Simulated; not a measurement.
# GaSb: the order of phases at one pressure

Aim: bring GaSb in several structures (rocksalt, CsCl, zincblende, wurtzite, NiAs) to one pressure and rank them by enthalpy. The pressure is set by scaling the first phase. The runs shown use LAPW. Companion runs by PAW are cited.

Method: DFT, PBE, all-electron LAPW, scalar-relativistic.

**1. The starting structure**

The structure is cubic, space group Fm-3m (No. 225). Conventional cell: a = 5.149 Å, b = 5.149 Å, c = 5.149 Å, α = 90.00°, β = 90.00°, γ = 90.00°. Around Ga (site symmetry m-3m) lie 6 Sb at 2.57 Å. Sb (site symmetry m-3m) is surrounded by 6 Ga at 2.57 Å.

Structure file:

```
Ga Sb
1.0
     0.00000    2.57470    2.57470
     2.57470    0.00000    2.57470
     2.57470    2.57470    0.00000
Ga Sb
1 1
Direct
  0.00000 0.00000 0.00000
  0.50000 0.50000 0.50000
```

Atoms are numbered in the order of the input: Ga1, Sb2.

**2. Rocksalt relaxed under pressure, LAPW**

File input.yaml:

```yaml
crystal:
  lattice:
    - [0.0, 2.5747038493, 2.5747038493]
    - [2.5747038493, 0.0, 2.5747038493]
    - [2.5747038493, 2.5747038493, 0.0]
  atoms:
    - { symbol: Ga, position: [0.0, 0.0, 0.0] }
    - { symbol: Sb, position: [0.5, 0.5, 0.5] }
kpoints:
  mp_grid: { grid: [14, 14, 14] }
scf:
  occupations: { method: fermi_dirac, width: 0.05 }
hamiltonian:
  xc: pbe
  pseudopotentials: { kind: all_electron, lapw: { basis_error: 0.0005 } }
output:
  forces: true
  stress: true
  eigenvalues: true
relax:
  f_tol: 0.005
  max_steps: 12
  cell: { p_target: 46.0, stress_tol: 0.03 }
```

Started as:

```
$ dft run input.yaml --threads 1 --pin off --max-ram 3584MiB --backend cpu --events-out ev --progress --plain --runs-dir out
```

Log (excerpt; [...] marks lines left out):

```text
[...]
LAPW: plane waves up to 9.534 Å⁻¹, error target 5.0e-4 eV per atom; small_component_spin mean_spin; Ga in spheres of 1.226 Å, 21 of its electrons in bands, Dirac shells []; Sb in spheres of 1.272 Å, 23 of its electrons in bands, Dirac shells []
[...]
Pseudopotentials: kind: all_electron
Pseudopotential: Ga, LAPW, valence charge 21, Koelling and Harmon's equation, gaussian nucleus
Pseudopotential: Sb, LAPW, valence charge 23, Koelling and Harmon's equation, gaussian nucleus
Functional definition: PBE
[...]
Crystal: 2 atoms, lattice volume = 34.136 Å³
Basis set: ecut = 346.2906710306192 eV, 531 PW (Γ), exchange–correlation at level 2
Bands: 27, of which v1, the nominal top of the filled ones, is band 22 counted from 1 (21 counted from 0)
Symmetry: 48 space group operations
Space group: Fm-3m (ITA 225), of the structure as read, at distance tolerance 3.2e-5 Å
k-points: 104 of 2744
[...]
SCF iter   1: F=—  HF=-229266.507727 eV  |F-HF|=—  |Δ(HF+E_count)|=         —  Δρ=1.67e-2  dr2=5.12e-2  ethr=1.15e-4  ⟨swp⟩=3.2  Hψ=19244  notcnv=0
[...]
relax step   1: F+E_penalty+E_count = -229266.46532097 eV  Δ(F+E_penalty+E_count) = +0.000e0 eV  max|allowed force component| = 6.771e-30 eV/Å  Δτ_max = 0.0000 Å  P = +46.023 GPa  Ω = 34.136 Å³  (9 SCF iters, accepted)
[...]
relax step   2: F+E_penalty+E_count = -229266.46532098 eV  Δ(F+E_penalty+E_count) = -3.813e-9 eV  max|allowed force component| = 8.480e-30 eV/Å  Δτ_max = 0.0000 Å  P = +46.023 GPa  Ω = 34.136 Å³  stress off target by 2.35e-2 GPa  SCF on the basis re-selected at this cell (its energy is [...]
SCF converged after 2 iterations
Free energy (F): -229266.465321 eV
[...]
E sigma→0 (E₀):  -229266.462309 eV
Entropy (-TS):   -0.006023 eV (-3.012 meV/atom)
Fermi energy:    19.288291 eV
[...]
--- Forces (eV/Å), atoms counted from 1 ---
  atom   1  Ga     0.00000000    -0.00000000     0.00000000
  atom   2  Sb    -0.00000000     0.00000000     0.00000000
[...]
--- Stress (GPa, compression-positive) ---
       46.023458       0.000000       0.000000
        0.000000      46.023458      -0.000000
        0.000000      -0.000000      46.023458
  P = ⅓ Tr σ = 46.0235 GPa (460.235 kbar)
--- Band table (eV; the first three rows and the last of 104) ---
  k-point 0: bands = ["-125.2204", "-125.0119", "-78.2039", "-78.2039", "-78.2039", "-75.7444", "-75.7444", "-75.7444", "-10.1279", "-10.1279", "-10.0893", "-10.0893", "-10.0893", "3.8046", "3.8046", "3.8230", "3.8230", "3.8230", "4.3274", "19.4301", "19.4301", "19.4301", "22.7735", [...]
--- Relaxed structure (1 steps of the walk, 1 accepted, 1 SCFs on fresh bases) ---
  F+E_penalty+E_count = -229266.46532098 eV   max|allowed force component| = 8.480e-30 eV/Å   (the final SCF, on the basis selected at the relaxed cell)
  cell:  # Å, volume = 34.1359 Å³
    - [0.0, 2.5747038493, 2.5747038493]
    - [2.5747038493, 0.0, 2.5747038493]
    - [2.5747038493, 2.5747038493, 0.0]
  atoms:
    - { symbol: Ga, position: [0.0, 0.0, 0.0] }
    - { symbol: Sb, position: [0.5000000000000001, 0.5000000000000001, 0.5000000000000001] }
```

Run time: 33 s. Hardware: 1 thread of Intel Xeon Platinum 8488C (Sapphire Rapids), shared host; peak memory 0.67 GiB.

The steps of the relaxation:

```
step  energy from step 1 (eV/cell)  largest force component (eV/Å)  pressure (GPa)  volume (Å³)
   1                        0.0000                          0.0000           46.02        34.14
   2                        0.0000                          0.0000           46.02        34.14
```

Step 1 is the start. Step 2 repeats the geometry before on a plane-wave basis chosen anew for that cell, so the energy can jump there without any move; the table keeps such jumps.

| input's cell | before | after | change |
| --- | --- | --- | --- |
| a (Å) | 3.641 | 3.641 | +0.0 % |
| b (Å) | 3.641 | 3.641 | +0.0 % |
| c (Å) | 3.641 | 3.641 | +0.0 % |
| volume (Å³/atom) | 17.07 | 17.07 | +0.0 % |

In short: pressure 46.02 GPa; no gap.

**3. CsCl relaxed under pressure, LAPW**

Edit input.yaml of step 2 so:

```diff
@@ -2,5 +2,5 @@
   lattice:
-    - [0.0, 2.5747038493, 2.5747038493]
-    - [2.5747038493, 0.0, 2.5747038493]
-    - [2.5747038493, 2.5747038493, 0.0]
+    - [3.190304279, 0.0, 0.0]
+    - [0.0, 3.190304279, 0.0]
+    - [0.0, 0.0, 3.190304279]
   atoms:
```

Started as:

```
$ dft run input.yaml --threads 1 --pin off --max-ram 3584MiB --backend cpu --events-out ev --progress --plain --runs-dir out
```

Log:

```text
The last accepted step is kept in <dir> (removed where the run ends without a failure and the disk answers)
LAPW: plane waves up to 8.748 Å⁻¹, error target 5.0e-4 eV per atom; small_component_spin mean_spin; Ga in spheres of 1.316 Å, 21 of its electrons in bands, Dirac shells []; Sb in spheres of 1.364 Å, 23 of its electrons in bands, Dirac shells []
Engine: dft
[... 4 set-up lines as earlier in the session ...]
  parameter kappa = 0.804
  parameter beta = 0.06672455060314922
  exchange = pbe_x(kappa = kappa, mu = beta*pi^2/3)
  correlation = pbe_c(beta = beta)
Crystal: 2 atoms, lattice volume = 32.471 Å³
Basis set: ecut = 291.58237567814064 eV, 365 PW (Γ), exchange–correlation at level 2
Bands: 27, of which v1, the nominal top of the filled ones, is band 22 counted from 1 (21 counted from 0)
[... 1 set-up line as earlier in the session ...]
Space group: Pm-3m (ITA 221), of the structure as read, at distance tolerance 3.2e-5 Å
k-points: 120 of 2744
Non-local potential: Ga, projectors of the file, none
Non-local potential: Sb, projectors of the file, none
Initial density: superposition of atomic densities (chi_scale 0.1, normalization cell, long waves kept (reshape's long-wave potential 0.00 eV rms))
Initial wavefunctions: plane waves of lowest kinetic energy (no species holds an atomic orbital)
Functional: x = pbe(κ = 0.804, μ = 0.2195149727645171), c = pbe(β = 0.06672455060314922)
iter 1 solved again at ethr=4.16e-5 eV; its pass at ethr=1.00e-1 eV (dr2=1.83e-2 eV) is discarded
SCF iter   1: F=—  HF=-229266.367921 eV  |F-HF|=—  |Δ(HF+E_count)|=         —  Δρ=1.05e-2  dr2=1.85e-2  ethr=4.16e-5  ⟨swp⟩=3.4  Hψ=23395  notcnv=0
preconditioner: auto → Kerker (q_TF=auto, 2.870 Å⁻¹)  [metal: Δε(μ)=0.067 eV  Ē_g=23.298 eV  σ=0.050 eV  W_gap=0.32  n_scr=18 (ndim 8)  ℏωp=34.5 eV  f_vac=0.000  D(μ)=0.93/eV (n_scr^D=6)]
SCF iter   2: F=—  HF=-229266.319934 eV  |F-HF|=—  |Δ(HF+E_count)|=   4.80e-2  Δρ=6.32e-3  dr2=1.03e-2  ethr=4.16e-5  ⟨swp⟩=2.2  Hψ=9777  notcnv=0
SCF iter   3: F=—  HF=-229266.311047 eV  |F-HF|=—  |Δ(HF+E_count)|=   8.89e-3  Δρ=4.34e-3  dr2=4.58e-3  ethr=2.34e-5  ⟨swp⟩=2.0  Hψ=9199  notcnv=0
SCF iter   4: F=—  HF=-229266.310169 eV  |F-HF|=—  |Δ(HF+E_count)|=   8.78e-4  Δρ=2.54e-3  dr2=2.05e-3  ethr=1.04e-5  ⟨swp⟩=2.0  Hψ=9200  notcnv=0
SCF iter   5: F=—  HF=-229266.309817 eV  |F-HF|=—  |Δ(HF+E_count)|=   3.53e-4  Δρ=9.84e-4  dr2=3.81e-4  ethr=4.67e-6  ⟨swp⟩=2.0  Hψ=9201  notcnv=0
iter 6 solved again at ethr=5.86e-8 eV; its pass at ethr=8.67e-7 eV (dr2=2.58e-5 eV) is discarded
SCF iter   6: F=—  HF=-229266.309813 eV  |F-HF|=—  |Δ(HF+E_count)|=   3.26e-6  Δρ=2.16e-4  dr2=2.57e-5  ethr=5.86e-8  ⟨swp⟩=2.0  Hψ=15829  notcnv=0
SCF iter   7: F=—  HF=-229266.309810 eV  |F-HF|=—  |Δ(HF+E_count)|=   3.25e-6  Δρ=8.33e-5  dr2=2.69e-6  ethr=5.85e-8  ⟨swp⟩=2.0  Hψ=9200  notcnv=0
SCF iter   8: F=-229266.309810 eV  HF=-229266.309810 eV  |F-HF|=2.33e-8  |Δ(HF+E_count)|=   5.13e-8  Δρ=1.07e-5  dr2=3.70e-8  ethr=6.12e-9  ⟨swp⟩=2.0  Hψ=9200  notcnv=0
SCF 1 converged in 8 iterations: F = -229266.309810 eV  dr2 = 3.70e-8
relax step   1: F+E_penalty+E_count = -229266.30981004 eV  Δ(F+E_penalty+E_count) = +0.000e0 eV  max|allowed force component| = 1.479e-30 eV/Å  Δτ_max = 0.0000 Å  P = +46.039 GPa  Ω = 32.471 Å³  (8 SCF iters, accepted)
Crystal: 2 atoms, lattice volume = 32.489 Å³
Basis set: ecut = 291.47682008888563 eV, 365 PW (Γ), exchange–correlation at level 2
Initial density: handed on by an earlier stage of this run
Initial wavefunctions: those handed on with the density
iter 1 solved again at ethr=1.15e-10 eV; its pass at ethr=1.00e-1 eV (dr2=5.08e-8 eV) is discarded
SCF iter   1: F=—  HF=-229266.314872 eV  |F-HF|=—  |Δ(HF+E_count)|=         —  Δρ=1.01e-5  dr2=2.44e-8  ethr=1.15e-10  ⟨swp⟩=5.4  Hψ=18220  notcnv=0
preconditioner: auto → Kerker (q_TF=auto, 2.870 Å⁻¹)  [metal: Δε(μ)=0.073 eV  Ē_g=23.677 eV  σ=0.050 eV  W_gap=0.34  n_scr=18 (ndim 8)  ℏωp=34.5 eV  f_vac=0.000  D(μ)=0.94/eV (n_scr^D=6)]
SCF iter   2: F=-229266.314872 eV  HF=-229266.314872 eV  |F-HF|=1.26e-8  |Δ(HF+E_count)|=   2.57e-8  Δρ=6.49e-6  dr2=9.06e-9  ethr=5.55e-11  ⟨swp⟩=2.0  Hψ=9201  notcnv=0
SCF 2 converged in 2 iterations: F = -229266.314872 eV  dr2 = 9.06e-9
relax step   2: F+E_penalty+E_count = -229266.31487198 eV  Δ(F+E_penalty+E_count) = -5.062e-3 eV  max|allowed force component| = 6.147e-30 eV/Å  Δτ_max = 0.0000 Å  P = +45.911 GPa  Ω = 32.489 Å³  (2 SCF iters, rejected (line search))
Crystal: 2 atoms, lattice volume = 32.476 Å³
Basis set: ecut = 291.55008890645536 eV, 365 PW (Γ), exchange–correlation at level 2
iter 1 solved again at ethr=9.03e-11 eV; its pass at ethr=1.00e-1 eV (dr2=3.97e-8 eV) is discarded
SCF iter   1: F=—  HF=-229266.311359 eV  |F-HF|=—  |Δ(HF+E_count)|=         —  Δρ=4.91e-6  dr2=6.04e-9  ethr=9.03e-11  ⟨swp⟩=5.2  Hψ=17702  notcnv=0
preconditioner: auto → Kerker (q_TF=auto, 2.870 Å⁻¹)  [metal: Δε(μ)=0.073 eV  Ē_g=23.679 eV  σ=0.050 eV  W_gap=0.34  n_scr=18 (ndim 8)  ℏωp=34.5 eV  f_vac=0.000  D(μ)=0.94/eV (n_scr^D=6)]
SCF iter   2: F=-229266.311359 eV  HF=-229266.311359 eV  |F-HF|=1.38e-8  |Δ(HF+E_count)|=   1.21e-8  Δρ=3.86e-6  dr2=5.76e-9  ethr=1.37e-11  ⟨swp⟩=2.7  Hψ=9323  notcnv=0
SCF 3 converged in 2 iterations: F = -229266.311359 eV  dr2 = 5.76e-9
relax step   3: F+E_penalty+E_count = -229266.31135938 eV  Δ(F+E_penalty+E_count) = -1.549e-3 eV  max|allowed force component| = 6.574e-31 eV/Å  Δτ_max = 0.0000 Å  P = +46.000 GPa  Ω = 32.476 Å³  (2 SCF iters, accepted)
iter 1 solved again at ethr=1.29e-11 eV; its pass at ethr=1.00e-1 eV (dr2=5.67e-9 eV) is discarded
SCF iter   1: F=—  HF=-229266.311359 eV  |F-HF|=—  |Δ(HF+E_count)|=         —  Δρ=3.85e-6  dr2=5.49e-9  ethr=1.29e-11  ⟨swp⟩=2.2  Hψ=15257  notcnv=0  reapply=1
SCF iter   2: F=-229266.311359 eV  HF=-229266.311359 eV  |F-HF|=2.36e-9  |Δ(HF+E_count)|=   7.16e-9  Δρ=2.38e-6  dr2=1.86e-9  ethr=1.25e-11  ⟨swp⟩=2.0  Hψ=9201  notcnv=0
SCF 4 converged in 2 iterations: F = -229266.311359 eV  dr2 = 1.86e-9
relax step   4: F+E_penalty+E_count = -229266.31135938 eV  Δ(F+E_penalty+E_count) = -4.569e-9 eV  max|allowed force component| = 2.958e-31 eV/Å  Δτ_max = 0.0000 Å  P = +46.000 GPa  Ω = 32.476 Å³  stress off target by 1.85e-4 GPa  SCF on the basis re-selected at this cell (its energy is not comparable with the rows above)  (2 SCF iters)
basis re-selected at this cell: Δ(F+E_penalty+E_count) = -4.569e-9 eV, ΔP = -0.000 GPa vs the last step (what re-selecting the basis moved, after the strain that the cell walked since its last selection, with what the two solves' SCF thresholds leave and, on support functions, any second-order correction that the steps lacked; it is no measure of the basis error at this ecutwfc). This SCF's stress stands 1.85e-4 GPa from its target on what of the cell is left free (relax.cell.stress_tol is 3.00e-2 GPa) and its largest allowed force component is 2.96e-31 eV/Å (relax.f_tol is 5.00e-3 eV/Å): within both
SCF converged after 2 iterations
Free energy (F): -229266.311359 eV
Harris-Foulkes:  -229266.311359 eV  (|F-HF|=2.36e-9)
Internal energy: -229266.303360 eV  (E = F + TS)
E sigma→0 (E₀):  -229266.307360 eV
Entropy (-TS):   -0.007999 eV (-4.000 meV/atom)
Fermi energy:    20.570857 eV
--- Per-component energies (eV) ---
  E_band       = -1323.016784
  E_kinetic    = 239836.777633
  E_xc         = -6709.505640
  E_electrostatic = -462393.575353  (all electrons and nuclei)
  E_smearing   = -0.007999  (= −TS)
  E_closure    = 0.000000  (closes the sum)
  E_atoms      = -229261.009040  (free atoms, spherical and without spin; not in F)
  Σ components = -229266.311359   (vs F -229266.311359, Δ=0.00e0)
  Basis errors (estimates in eV, not in F): energy 1.3e-4 per atom: plane waves 1.3e-4 (6.7e-5 summed), levels above the bands 6.2e-63, relativity 7.2e-9, radial functions 3.3e-6, core shells 3.2e-8; eigenvalues (radial functions only) 2.2e-5; not estimated: angular momenta, meshes, grids; target (lapw.basis_error) 5.0e-4; muffin-tin radii Ga 1.316 Å, Sb 1.365 Å
--- Forces (eV/Å), atoms counted from 1 ---
  atom   1  Ga     0.00000000    -0.00000000    -0.00000000
  atom   2  Sb     0.00000000    -0.00000000     0.00000000
  max |Σ_I F_I| component: 9.86e-31 eV/Å
--- Stress (GPa, compression-positive) ---
       45.999815      -0.000000       0.000000
       -0.000000      45.999815       0.000000
        0.000000       0.000000      45.999815
  P = ⅓ Tr σ = 45.9998 GPa (459.998 kbar)
--- Band table (eV; the first three rows and the last of 120) ---
  k-point 0: bands = ["-124.0649", "-123.5166", "-77.0489", "-77.0489", "-77.0489", "-74.2510", "-74.2510", "-74.2510", "-9.0260", "-9.0260", "-8.8927", "-8.8927", "-8.8927", "5.1747", "5.2128", "5.2128", "5.3684", "5.3684", "5.3684", "19.5728", "19.5728", "19.5728", "21.0371", "24.4214", "24.4214", "33.2541", "33.2541"]
  k-point 1: bands = ["-124.0649", "-123.5166", "-77.0490", "-77.0489", "-77.0489", "-74.2510", "-74.2510", "-74.2510", "-9.0256", "-9.0196", "-8.8946", "-8.8946", "-8.8924", "5.2132", "5.2164", "5.2556", "5.3641", "5.3641", "5.3683", "18.4811", "19.6664", "19.6664", "21.6312", "24.4792", "25.1054", "32.6753", "32.6753"]
  k-point 2: bands = ["-124.0649", "-123.5166", "-77.0493", "-77.0489", "-77.0489", "-74.2511", "-74.2510", "-74.2510", "-9.0245", "-9.0017", "-8.9002", "-8.9002", "-8.8917", "5.2144", "5.2305", "5.3521", "5.3521", "5.3678", "5.4934", "16.7820", "19.9451", "19.9451", "22.1643", "24.6533", "26.8326", "31.3070", "31.3070"]
  k-point 119: bands = ["-124.0647", "-123.5165", "-77.0506", "-77.0506", "-77.0506", "-74.2516", "-74.2516", "-74.2516", "-8.9793", "-8.9793", "-8.9793", "-8.8187", "-8.8187", "5.1629", "5.1629", "5.1629", "5.4612", "5.4612", "14.1437", "17.0985", "17.0985", "17.0985", "17.5994", "18.7206", "18.7206", "18.7206", "42.2056"]
--- Relaxed structure (3 steps of the walk, 2 accepted, 1 SCFs on fresh bases) ---
  F+E_penalty+E_count = -229266.31135938 eV   max|allowed force component| = 2.958e-31 eV/Å   (the final SCF, on the basis selected at the relaxed cell)
  cell:  # Å, volume = 32.4764 Å³
    - [3.190480924074399, -4.012354050806741e-36, 0.0]
    - [-4.012354050806741e-36, 3.190480924074399, 0.0]
    - [0.0, 0.0, 3.190480924074399]
  atoms:
    - { symbol: Ga, position: [1.8015564441344805e-47, 5.719226806776128e-48, -5.719226806776128e-49] }
    - { symbol: Sb, position: [0.5, 0.5, 0.5] }
```

Wall time 54 s (1 thread of Intel Xeon Platinum 8488C (Sapphire Rapids), shared host); peak memory 0.65 GiB.

The steps of the relaxation:

```
step  energy from step 1 (eV/cell)  largest force component (eV/Å)  pressure (GPa)  volume (Å³)
   1                        0.0000                          0.0000           46.04        32.47
  2x                       -0.0051                          0.0000           45.91        32.49
   3                       -0.0015                          0.0000           46.00        32.48
   4                       -0.0015                          0.0000           46.00        32.48
```

Step 1 is the start. Step 4 repeats the geometry before on a plane-wave basis chosen anew for that cell, so the energy can jump there without any move; the table keeps such jumps. 1 step was tried and not accepted (marked x).

| input's cell | before | after | change |
| --- | --- | --- | --- |
| a (Å) | 3.190 | 3.190 | +0.0 % |
| b (Å) | 3.190 | 3.190 | +0.0 % |
| c (Å) | 3.190 | 3.190 | +0.0 % |
| volume (Å³/atom) | 16.24 | 16.24 | +0.0 % |

In short: pressure 46.00 GPa; no gap.

**4. Zincblende relaxed under pressure, LAPW**

File input.yaml:

```yaml
crystal:
  lattice:
    - [0.0, 2.7180449215, 2.7180449215]
    - [2.7180449215, 0.0, 2.7180449215]
    - [2.7180449215, 2.7180449215, 0.0]
  atoms:
    - { symbol: Ga, position: [0.0, 0.0, 0.0] }
    - { symbol: Sb, position: [0.25, 0.25, 0.25] }
kpoints:
  mp_grid: { grid: [12, 12, 12] }
scf:
  occupations: { method: fermi_dirac, width: 0.05 }
hamiltonian:
  xc: pbe
  pseudopotentials: { kind: all_electron, lapw: { basis_error: 0.0005 } }
output:
  forces: true
  stress: true
  eigenvalues: true
relax:
  f_tol: 0.005
  max_steps: 12
  cell: { p_target: 46.0, stress_tol: 0.03 }
```

Started as:

```
$ dft run input.yaml --threads 1 --pin off --max-ram 3584MiB --backend cpu --events-out ev --progress --plain --runs-dir out
```

Log (excerpt; [...] marks lines left out):

```text
[...]
LAPW: plane waves up to 10.605 Å⁻¹, error target 5.0e-4 eV per atom; small_component_spin mean_spin; Ga in spheres of 1.121 Å, 21 of its electrons in bands, Dirac shells []; Sb in spheres of 1.162 Å, 33 of its electrons in bands, Dirac shells []
[...]
[... 2 set-up lines as earlier in the session ...]
Pseudopotential: Sb, LAPW, valence charge 33, Koelling and Harmon's equation, gaussian nucleus
[... 1 set-up line as earlier in the session ...]
[...]
Crystal: 2 atoms, lattice volume = 40.161 Å³
Basis set: ecut = 428.47504900080565 eV, 869 PW (Γ), exchange–correlation at level 2
Bands: 33, of which v1, the nominal top of the filled ones, is band 27 counted from 1 (26 counted from 0)
Symmetry: 24 space group operations
Space group: F-43m (ITA 216), of the structure as read, at distance tolerance 3.4e-5 Å
[...]
E sigma→0 (E₀):  -229266.414383 eV
Entropy (-TS):   -0.000388 eV (-0.194 meV/atom)
Fermi energy:    16.342996 eV
[...]
--- Forces (eV/Å), atoms counted from 1 ---
  atom   1  Ga     0.00000000     0.00000000    -0.00000000
  atom   2  Sb    -0.00000000    -0.00000000     0.00000000
[...]
--- Stress (GPa, compression-positive) ---
       45.999690       0.000000      -0.000000
        0.000000      45.999690       0.000000
       -0.000000       0.000000      45.999690
  P = ⅓ Tr σ = 45.9997 GPa (459.997 kbar)
--- Band table (eV; the first three rows and the last of 72) ---
[...]
--- Relaxed structure (1 steps of the walk, 1 accepted, 1 SCFs on fresh bases) ---
  F+E_penalty+E_count = -229266.41457721 eV   max|allowed force component| = 1.199e-17 eV/Å   (the final SCF, on the basis selected at the relaxed cell)
  cell:  # Å, volume = 40.1606 Å³
    - [0.0, 2.7180449215, 2.7180449215]
    - [2.7180449215, 0.0, 2.7180449215]
    - [2.7180449215, 2.7180449215, 0.0]
  atoms:
    - { symbol: Ga, position: [0.0, 0.0, 0.0] }
    - { symbol: Sb, position: [0.25, 0.25, 0.25] }
```

Wall time 55 s (1 thread of Intel Xeon Platinum 8488C (Sapphire Rapids), shared host); peak memory 0.58 GiB.

Step by step:

```
step  energy from step 1 (eV/cell)  largest force component (eV/Å)  pressure (GPa)  volume (Å³)
   1                        0.0000                          0.0000           46.00        40.16
   2                        0.0000                          0.0000           46.00        40.16
```

Step 1 is the start. Step 2 repeats the geometry before on a plane-wave basis chosen anew for that cell, so the energy can jump there without any move; the table keeps such jumps.

| input's cell | before | after | change |
| --- | --- | --- | --- |
| a (Å) | 3.844 | 3.844 | -0.0 % |
| b (Å) | 3.844 | 3.844 | -0.0 % |
| c (Å) | 3.844 | 3.844 | -0.0 % |
| volume (Å³/atom) | 20.08 | 20.08 | -0.0 % |

[end of part 1 of 2]
